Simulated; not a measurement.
# LuFe2Ge2 (I4/mmm): equation of state, part 2 of 4

How stiff is LuFe2Ge2 (I4/mmm)? Energies and pressures are computed at volumes on both sides of the relaxed cell and fitted.

DFT PBE, scalar-relativistic, plane waves, PAW. Earlier steps stand in the parts before.

## Step 3: Scaling the volume by 1.020

input.yaml reads:

```yaml
crystal:
  lattice:
    - [-1.9731747628, 1.9731747628, 5.1582759619]
    - [1.9731747628, -1.9731747628, 5.1582759619]
    - [1.9731747628, 1.9731747628, -5.1582759619]
  atoms:
    - { symbol: Lu, position: [0.0, 0.0, 0.0] }
    - { symbol: Fe, position: [0.75, 0.25, 0.5], spin: 1.14 }
    - { symbol: Fe, position: [0.25, 0.75, 0.5], spin: 1.14 }
    - { symbol: Ge, position: [0.3759813074, 0.3759813074, 0.0] }
    - { symbol: Ge, position: [0.6240186926, 0.6240186926, 0.0] }
basis:
  ecutwfc: 300
  ecutrho_ratio: 4
kpoints:
  mp_grid: { grid: [6, 6, 6] }
hamiltonian:
  xc: pbe
scf:
  occupations: { method: gaussian, width: 0.05 }
output:
  forces: true
  stress: true
  eigenvalues: true
  populations: true
magnetization:
  spin_polarized: true
relax:
  f_tol: 0.01
  max_steps: 40
  cell: { stress_tol: 0.1, fix: [volume] }
```

The run is started by

```bash
$ dft run input.yaml --threads 1 --pin off --max-ram 2560MiB --backend cpu --events-out ev --progress --plain --runs-dir out
```

Standard output:

```text
Warning: basis.ecutwfc = 300 eV is below the records' recommended 420 eV, and the density's cutoff is lower with it unless basis.ecutrho_ratio is high enough to keep the records' density cutoff: compare with a run at a higher cutoff
Warning: basis.ecutrho_ratio = 4 (ecutrho = 1200 eV) is below the records' recommended 1680 eV
Warning: RAYON_NUM_THREADS=1 ignored (pool sized by the plan → 1); use --threads N
basis.fft_grid_basis auto: the FFT boxes are laid along the combinations [[1, 0, 1], [0, 1, 1], [0, 0, 1]] of the cell's own vectors, 3.946, 3.946 and 5.865 Å long. The dense box has 24×24×36 points. Along the cell's own vectors, as sized, it would have 36×36×36, 2.25 times as many. Of the 16 symmetry operations that the crystal satisfies within crystal.symmetry.tolerance (time reversal apart; of a slab, those that keep its plane) the dense box along the cell's own vectors carries 16, and the one as laid loses 12 of those. basis.fft_grid_basis: typed keeps the cell's own vectors: state it where this run's energies or levels are differenced outside the engine with another run's, or held beside a run that keeps those vectors.
Lu: projections on atomic orbitals take those of the free atom [Kr 4d10] 4f14 5s2 5p6 5d1 6s2, of charge +0.00 (hamiltonian.pseudopotentials.projection_atoms); the dataset's partial waves leave at most 5.1e-5 of an orbital's norm unspanned inside its sphere
Engine: dft, aarch64-unknown-linux-gnu
Pseudopotentials: kind: paw
Pseudopotential: Lu, paw, valence charge 25, recommended cutoff 420 eV (normal), Lu.paw
Pseudopotential: Fe, paw, valence charge 16, recommended cutoff 420 eV (normal), Fe.paw
Pseudopotential: Ge, paw, valence charge 14, recommended cutoff 420 eV (normal), Ge.paw
Functional definition: PBE
  parameter kappa = 0.804
  parameter beta = 0.06672455060314922
  exchange = pbe_x(kappa = kappa, mu = beta*pi^2/3)
  correlation = pbe_c(beta = beta)
Crystal: 5 atoms, lattice volume = 80.333 Å³
Basis set: ecut = 300 eV, 955 PW (Γ), FFT grids on a1+a3, a2+a3, a3, exchange–correlation on 48×48×72 points (8 copies of the dense FFT grid, shifted against one another)
Bands: 53, of which v1, the nominal top of the filled ones, is band 43 counted from 1 (42 counted from 0)
Symmetry: 16 space group operations
Space group: I4/mmm (ITA 139), of the structure as read, at distance tolerance 4.3e-5 Å
Magnetic group: BNS 139.531 (UNI 1191), of the structure as read, at distance tolerance 4.3e-5 Å
k-points: 30 of 216
Non-local potential: Lu, projectors of the file, l = 0: 3, l = 1: 2, l = 2: 2, l = 3: 3
Non-local potential: Fe, projectors of the file, l = 0: 3, l = 1: 2, l = 2: 3, l = 3: 1
Non-local potential: Ge, projectors of the file, l = 0: 2, l = 1: 2, l = 2: 3, l = 3: 1
PAW form: soft (Blöchl's): semilocal exchange-correlation on the pseudo side does not see the compensation charge
PAW one-centre angular grid: Lu, 590 points (default); XC on 64 Gauss nodes
PAW one-centre angular grid: Fe, 590 points (default); XC on 64 Gauss nodes
PAW one-centre angular grid: Ge, 590 points (default); XC on 64 Gauss nodes
Initial density: superposition of atomic densities (chi_scale 0.1, normalization cell, long waves kept (reshape's long-wave potential 0.00 eV rms))
Starting moments: Σ|m| = 2.28 μB on 2 of 5 sites
Initial wavefunctions: pseudopotential atomic-orbital guess
Functional: x = pbe(κ = 0.804, μ = 0.2195149727645171), c = pbe(β = 0.06672455060314922)
SCF iter   1: F=—  HF=-32285.139907 eV  |F-HF|=—  |Δ(HF+E_count)|=         —  Δρ=6.15e-2 (↑5.10e-2 ↓6.15e-2)  dr2=7.65e0  dr2_m=1.02e-1  M=2.218 μB ∫|m|=2.503 μB  β_m=0.30  ethr=3.10e-3  ⟨swp⟩=4.8  Hψ=9289  notcnv=0  defer=17
Mixer restart at iter 1: flushing history
preconditioner: auto → Kerker (q_TF=auto, 2.754 Å⁻¹)  [metal: Δε(μ)=0.006 eV  Ē_g=15.099 eV  σ=0.050 eV  W_gap=0.07  n_scr=32 (ndim 8)  ℏωp=33.9 eV  f_vac=0.000  D(μ)=5.26/eV (n_scr^D=60)]
spin=Collinear: Kerker preconditioning applied to the charge; magnetization (m = ρ↑ − ρ↓) channel mixes plain (no charge-response kernel on spin).
SCF iter   2: F=—  HF=-32282.303944 eV  |F-HF|=—  |Δ(HF+E_count)|=    2.84e0  Δρ=1.72e-2 (↑1.72e-2 ↓1.72e-2)  dr2=5.10e-1  dr2_m=7.03e-2  M=2.158 μB ∫|m|=2.506 μB  β_m=0.32  ethr=3.10e-3  ⟨swp⟩=2.3  Hψ=6469  notcnv=0  defer=248
SCF iter   3: F=—  HF=-32282.850489 eV  |F-HF|=—  |Δ(HF+E_count)|=   5.47e-1  Δρ=1.62e-2 (↑1.62e-2 ↓1.24e-2)  dr2=5.83e-1  dr2_m=3.26e-2  M=2.104 μB ∫|m|=2.489 μB  β_m=0.66  ethr=6.00e-4  ⟨swp⟩=2.0  Hψ=4024  notcnv=0  defer=253
SCF iter   4: F=—  HF=-32284.247422 eV  |F-HF|=—  |Δ(HF+E_count)|=    1.40e0  Δρ=1.11e-2 (↑8.10e-3 ↓1.11e-2)  dr2=6.72e-1  dr2_m=2.84e-3  M=2.009 μB ∫|m|=2.436 μB  β_m=0.82  ethr=6.00e-4  ⟨swp⟩=3.0  Hψ=6215  notcnv=0  defer=253
SCF iter   5: F=—  HF=-32284.279413 eV  |F-HF|=—  |Δ(HF+E_count)|=   3.20e-2  Δρ=4.27e-3 (↑3.74e-3 ↓4.27e-3)  dr2=9.06e-2  dr2_m=3.32e-4  M=1.992 μB ∫|m|=2.406 μB  β_m=0.67  ethr=6.00e-4  ⟨swp⟩=2.2  Hψ=5155  notcnv=0  defer=255
SCF iter   6: F=—  HF=-32284.208017 eV  |F-HF|=—  |Δ(HF+E_count)|=         —  Δρ=4.27e-3 (↑3.37e-3 ↓4.27e-3)  dr2=3.51e-2  dr2_m=4.22e-4  M=1.997 μB ∫|m|=2.406 μB  β_m=0.67  ethr=1.07e-4  ⟨swp⟩=2.8  Hψ=6701  notcnv=0  defer=251
Mixer restart at iter 6: flushing history
SCF iter   7: F=—  HF=-32284.226698 eV  |F-HF|=—  |Δ(HF+E_count)|=   1.87e-2  Δρ=2.44e-3 (↑2.44e-3 ↓1.40e-3)  dr2=3.51e-3  dr2_m=1.19e-3  M=2.013 μB ∫|m|=2.430 μB  β_m=0.58  ethr=4.13e-5  ⟨swp⟩=2.0  Hψ=5989  notcnv=0  defer=251
SCF iter   8: F=—  HF=-32284.221799 eV  |F-HF|=—  |Δ(HF+E_count)|=   4.90e-3  Δρ=1.79e-3 (↑5.43e-4 ↓1.79e-3)  dr2=3.68e-3  dr2_m=5.35e-4  M=2.015 μB ∫|m|=2.433 μB  β_m=0.69  ethr=4.14e-6  ⟨swp⟩=3.0  Hψ=6793  notcnv=0  defer=249
SCF iter   9: F=—  HF=-32284.222842 eV  |F-HF|=—  |Δ(HF+E_count)|=   1.04e-3  Δρ=6.64e-4 (↑3.08e-4 ↓6.64e-4)  dr2=8.26e-4  dr2_m=4.72e-5  M=2.018 μB ∫|m|=2.442 μB  β_m=0.68  ethr=4.14e-6  ⟨swp⟩=2.0  Hψ=5602  notcnv=0  defer=246
SCF iter  10: F=—  HF=-32284.222683 eV  |F-HF|=—  |Δ(HF+E_count)|=   1.59e-4  Δρ=5.61e-4 (↑5.61e-4 ↓5.47e-4)  dr2=6.32e-4  dr2_m=6.16e-7  M=2.018 μB ∫|m|=2.445 μB  β_m=0.56  ethr=9.72e-7  ⟨swp⟩=2.0  Hψ=5514  notcnv=0  defer=246
SCF iter  11: F=—  HF=-32284.222711 eV  |F-HF|=—  |Δ(HF+E_count)|=   2.84e-5  Δρ=3.00e-4 (↑3.00e-4 ↓2.83e-4)  dr2=1.80e-4  dr2_m=1.71e-7  M=2.018 μB ∫|m|=2.444 μB  β_m=0.61  ethr=7.43e-7  ⟨swp⟩=2.0  Hψ=3552  notcnv=0  defer=246
SCF iter  12: F=—  HF=-32284.222724 eV  |F-HF|=—  |Δ(HF+E_count)|=   1.30e-5  Δρ=1.18e-4 (↑1.18e-4 ↓1.10e-4)  dr2=3.21e-5  dr2_m=3.69e-8  M=2.017 μB ∫|m|=2.443 μB  β_m=0.81  ethr=2.11e-7  ⟨swp⟩=2.6  Hψ=4856  notcnv=0  defer=246
SCF iter  13: F=—  HF=-32284.222722 eV  |F-HF|=—  |Δ(HF+E_count)|=   2.50e-6  Δρ=3.78e-5 (↑3.78e-5 ↓3.45e-5)  dr2=4.21e-6  dr2_m=6.25e-9  M=2.017 μB ∫|m|=2.443 μB  β_m=0.85  ethr=3.77e-8  ⟨swp⟩=2.0  Hψ=3711  notcnv=0  defer=246
SCF iter  14: F=—  HF=-32284.222722 eV  |F-HF|=—  |Δ(HF+E_count)|=   2.53e-7  Δρ=5.67e-6 (↑5.67e-6 ↓3.92e-6)  dr2=8.25e-8  dr2_m=2.14e-9  M=2.017 μB ∫|m|=2.443 μB  β_m=0.92  ethr=4.96e-9  ⟨swp⟩=2.0  Hψ=4120  notcnv=0  defer=246
SCF iter  15: F=-32284.222722 eV  HF=-32284.222722 eV  |F-HF|=3.28e-9  |Δ(HF+E_count)|=   1.28e-8  Δρ=9.91e-7 (↑8.04e-7 ↓9.91e-7)  dr2=2.43e-9  dr2_m=5.50e-11  M=2.017 μB ∫|m|=2.443 μB  ethr=9.71e-11  ⟨swp⟩=7.8  Hψ=14173  notcnv=0
SCF 1 converged in 15 iterations: F = -32284.222722 eV  dr2 = 2.43e-9
relax step   1: F+E_penalty+E_count = -32284.22272169 eV  Δ(F+E_penalty+E_count) = +0.000e0 eV  max|allowed force component| = 8.086e-2 eV/Å  Δτ_max = 0.0000 Å  P = -2.407 GPa  Ω = 80.333 Å³  fix = [volume]  reactions: volume -2.407 GPa  (15 SCF iters, dr2 threshold 1.00e-7 eV, accepted)
[... 15 lines left out ...]
relax step   2: F+E_penalty+E_count = -32284.22310070 eV  Δ(F+E_penalty+E_count) = -3.790e-4 eV  max|allowed force component| = 3.453e-2 eV/Å  Δτ_max = 0.0035 Å  P = -2.355 GPa  Ω = 80.333 Å³  energy of the carried Pulay correction = +5.716e-13 eV  fix = [volume]  reactions: volume -2.355 GPa  (8 SCF iters, dr2 threshold 4.09e-7 eV, accepted)
[... 12 lines left out ...]
relax step   3: F+E_penalty+E_count = -32284.22309400 eV  Δ(F+E_penalty+E_count) = +6.702e-6 eV  max|allowed force component| = 2.109e-2 eV/Å  Δτ_max = 0.0031 Å  P = -2.289 GPa  Ω = 80.333 Å³  fix = [volume]  (8 SCF iters, dr2 threshold 7.45e-8 eV, rejected (line search))
[... 15 lines left out ...]
relax step   4: F+E_penalty+E_count = -32284.22318502 eV  Δ(F+E_penalty+E_count) = -8.432e-5 eV  max|allowed force component| = 1.627e-3 eV/Å  Δτ_max = 0.0021 Å  P = -2.316 GPa  Ω = 80.333 Å³  energy of the carried Pulay correction = +1.701e-13 eV  fix = [volume]  reactions: volume -2.316 GPa  (11 SCF iters, accepted)
[... 12 lines left out ...]
relax step   5: F+E_penalty+E_count = -32284.22229536 eV  Δ(F+E_penalty+E_count) = +8.897e-4 eV  max|allowed force component| = 1.262e-3 eV/Å  Δτ_max = 0.0000 Å  P = -2.307 GPa  Ω = 80.333 Å³  fix = [volume]  reactions: volume -2.307 GPa  stress off target by 9.22e-2 GPa on what of the cell is left free  SCF on the basis re-selected at this cell (its energy is not comparable with the rows above)  (7 SCF iters)
basis re-selected at this cell: Δ(F+E_penalty+E_count) = +8.897e-4 eV, ΔP = +0.009 GPa vs the last step (what re-selecting the basis moved, of the pressure what is left beyond the Pulay correction that the steps carried, after the strain that the cell walked since its last selection, with what the two solves' SCF thresholds leave and, on support functions, any second-order correction that the steps lacked; it is no measure of the basis error at this ecutwfc). This SCF's stress stands 9.22e-2 GPa from its target on what of the cell is left free (relax.cell.stress_tol is 1.00e-1 GPa) and its largest allowed force component is 1.26e-3 eV/Å (relax.f_tol is 1.00e-2 eV/Å): within both
SCF converged after 7 iterations
Magnetization: 2.0052 μB (43.5026 up, 41.4974 down)
Absolute magnetization: 2.4272 μB (∫|ρ↑−ρ↓|, with the PAW one-centre terms)
Spin contamination: 0.0779 ħ² per cell (⟨S²⟩ above its minimum at these occupations)
Per-site moments (μB) at R_I (Å): [(-0.01801391566487368, 1.2674535015314756), (1.0507840089545433, 0.9734114671359358), (1.0507840089545435, 0.9734114671359358), (-0.03649236962518853, 0.9734114671359366), (-0.036492369625188634, 0.9734114671359358)]
Free energy (F): -32284.222295 eV
Harris-Foulkes:  -32284.222295 eV  (|F-HF|=3.27e-11)
Internal energy: -32284.218361 eV  (E = F + TS)
E sigma→0 (E₀):  -32284.220328 eV
Entropy (-TS):   -0.003935 eV (-0.787 meV/atom)
Fermi energy:    15.529881 eV
--- Per-component energies (eV) ---
  E_band       = -582.175081
  E_kinetic    = 1350.732943
  E_local      = -15064.065251  (includes V_loc(G=0)·N_el)
  E_nonlocal   = 1877.496729
  E_hartree    = 6434.868816
  E_xc         = -607.357345
  E_vxc        = -694.316234  (∫ρ·V_xc dr)
  E_paw        = -14170.663638  (= ΣΔE_a)
  E_vpaw       = -921.750584  (= ΣTr[D̂ρ^β])
  E_aug_tail   = -0.010021  (compensation charges beyond the density's cutoff)
  E_ewald      = -12105.220594
  E_smearing   = -0.003935  (= −TS)
  E_closure    = -0.000000  (closes the sum)
  Σ components = -32284.222295   (vs F -32284.222295, Δ=0.00e0)
--- Forces (eV/Å), atoms counted from 1 ---
  atom   1  Lu    -0.00000000     0.00000000     0.00000000
  atom   2  Fe     0.00000000    -0.00000000     0.00000000
  atom   3  Fe    -0.00000000    -0.00000000     0.00000000
  atom   4  Ge     0.00000000     0.00000000    -0.00126235
  atom   5  Ge    -0.00000000     0.00000000     0.00126235
  max |Σ_I F_I| component: 6.94e-18 eV/Å
--- Stress (GPa, compression-positive) ---
       -2.260878       0.000000       0.000000
        0.000000      -2.260878      -0.000000
        0.000000       0.000000      -2.399117
  P = ⅓ Tr σ = -2.3070 GPa (-23.070 kbar)
--- Band table (eV; the first three rows and the last of 60) ---
  k-point 0 ↑: bands = ["-71.8322", "-71.8192", "-40.8057", "-37.9537", "-37.9457", "-37.8844", "-37.8844", "-37.8084", "-37.8084", "-11.4974", "-11.4974", "-11.4008", "-8.8981", "-8.8382", "-8.8382", "-8.7878", "-8.7835", "-8.7835", "-8.7785", "-8.7644", "-8.7446", "-8.7319", "3.9885", "7.8279", "9.8773", "10.3244", "10.3244", "10.3536", "10.3710", "10.3797", "10.3797", "10.4113", "12.2678", "12.2678", "12.6848", "13.0469", "13.7423", "13.7423", "14.4378", "14.4402", "14.8246", "14.8246", "14.9354", "15.1965", "15.6703", "17.7329", "17.7329", "18.5125", "18.7612", "20.2157", "20.8381", "20.9134", "21.2341"]
[... 3 lines left out ...]
--- Relaxed structure (4 steps of the walk, 3 accepted, 1 SCFs on fresh bases) ---
  F+E_penalty+E_count = -32284.22229536 eV   max|allowed force component| = 1.262e-3 eV/Å   (the final SCF, on the basis selected at the relaxed cell)
  cell:  # Å, volume = 80.3333 Å³
    - [-1.9738160269879466, 1.9738160269879466, 5.154924808327634]
    - [1.9738160269879466, -1.9738160269879466, 5.154924808327634]
    - [1.9738160269879466, 1.9738160269879466, -5.154924808327634]
  atoms:
    - { symbol: Lu, position: [8.407477075624696e-21, 8.407477075624717e-21, 1.7691023066037897e-35] }
    - { symbol: Fe, position: [0.75, 0.25000000000000006, 0.5] }
    - { symbol: Fe, position: [0.25000000000000006, 0.75, 0.5] }
    - { symbol: Ge, position: [0.3754436144677448, 0.3754436144677448, -2.4658350013664466e-35] }
    - { symbol: Ge, position: [0.6245563855322555, 0.6245563855322555, -3.5555186271469536e-35] }
--- Löwdin populations: 5 sites ---
  site symbol       q [e]    m [muB]
     0     Lu     24.6797    -0.0350
     1     Fe     15.5984     1.1002
     2     Fe     15.5984     1.1002
     3     Ge     14.3712    -0.0740
     4     Ge     14.3712    -0.0740
  spilling = 0.004484 (of n_electrons = 85.000000)
```

Wall time 69 s (1 thread of Arm Neoverse V1, shared host); peak memory 0.47 GiB.

The steps of the relaxation:

```csv
step,energy from step 1 (meV/atom),largest force component (eV/Å),pressure (GPa),volume (Å³/atom)
1,0.0,0.081,-2.41,16.067
2,-0.1,0.035,-2.35,16.067
3,-0.1,0.021,-2.29,16.067
4,-0.1,0.002,-2.32,16.067
5,0.1,0.001,-2.31,16.067
```

Step 1 is the start. Step 3 was tried and not accepted. Step 5 repeats the geometry before it on a plane-wave basis chosen anew for the final cell, which shifts the energy by +0.2 meV/atom. The run keeps the 16 symmetry operations that it found, so it can't reach a distortion that breaks them.

Read off: volume 16.067 Å³/atom, pressure -2.31 GPa, no gap, moments in the atoms' spheres Fe 1.05 μB.

[end of part 2 of 4]
